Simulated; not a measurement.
# Cd2SeO: the cost of one run

Computed with an electronic-structure code (reference: DFT, PBE, plane waves, PAW, unless a step's input says otherwise).

3 further runs of the same task are left out: 1 for a known fault of the program, 2 that didn't finish.

## 1. The system as given

The structure is trigonal, space group P3m1 (No. 156). Conventional cell: a = 3.933 Å, b = 3.933 Å, c = 6.549 Å, α = 90.00°, β = 90.00°, γ = 120.00°. O (site symmetry 3m) has 4 Cd at 2.17 to 2.33 Å as nearest neighbours. Se (site symmetry 3m) is surrounded by 4 Cd at 2.58 to 2.65 Å. Cd (site symmetry 3m) is surrounded by 1 O at 2.17 Å and 3 Se at 2.58 Å. Around Cd (site symmetry 3m) lie 3 O at 2.33 Å and 1 Se at 2.65 Å.

Coordinates:

```xyz
4
Lattice="3.9326 0.0000 0.0000 -1.9663 3.4058 0.0000 0.0000 0.0000 6.5493" Properties=species:S:1:pos:R:3 pbc="T T T"
O     1.9663    1.1353    0.0348
Se    0.0000    2.2705    3.1939
Cd    1.9663    1.1353    4.4096
Cd    0.0000    2.2705    0.5483
```

## 2. Baseline

input.yaml reads:

```yaml
crystal:
  lattice:
    - [3.9326260986, 0.0, 0.0]
    - [-1.9663130493, 3.405754105, 0.0]
    - [0.0, 0.0, 6.5492775178]
  atoms:
    - { symbol: O, position: [0.6666666667, 0.3333333333, 0.0053175422] }
    - { symbol: Se, position: [0.3333333333, 0.6666666667, 0.4876715637] }
    - { symbol: Cd, position: [0.6666666667, 0.3333333333, 0.6732963316] }
    - { symbol: Cd, position: [0.3333333333, 0.6666666667, 0.0837145625] }
kpoints:
  mp_grid: { grid: [6, 6, 4] }
hamiltonian:
  xc: pbe
scf:
  occupations: { method: fermi_dirac, width: 0.02 }
  n_extra_bands: 5
output:
  forces: true
  stress: true
  eigenvalues: true
  write_density: true
  write_potential: true
  elf: true
  volumetric_format: npy
```

On the command line:

```
$ dft run input.yaml --threads 4 --pin off --max-ram 3686MiB --backend cpu --events-out ev --progress --plain --runs-dir out
```

Q: Estimate wall time and peak memory on 4 threads of Arm Neoverse N1, shared host.

About 4.1 s, with a peak of 0.4 GiB.
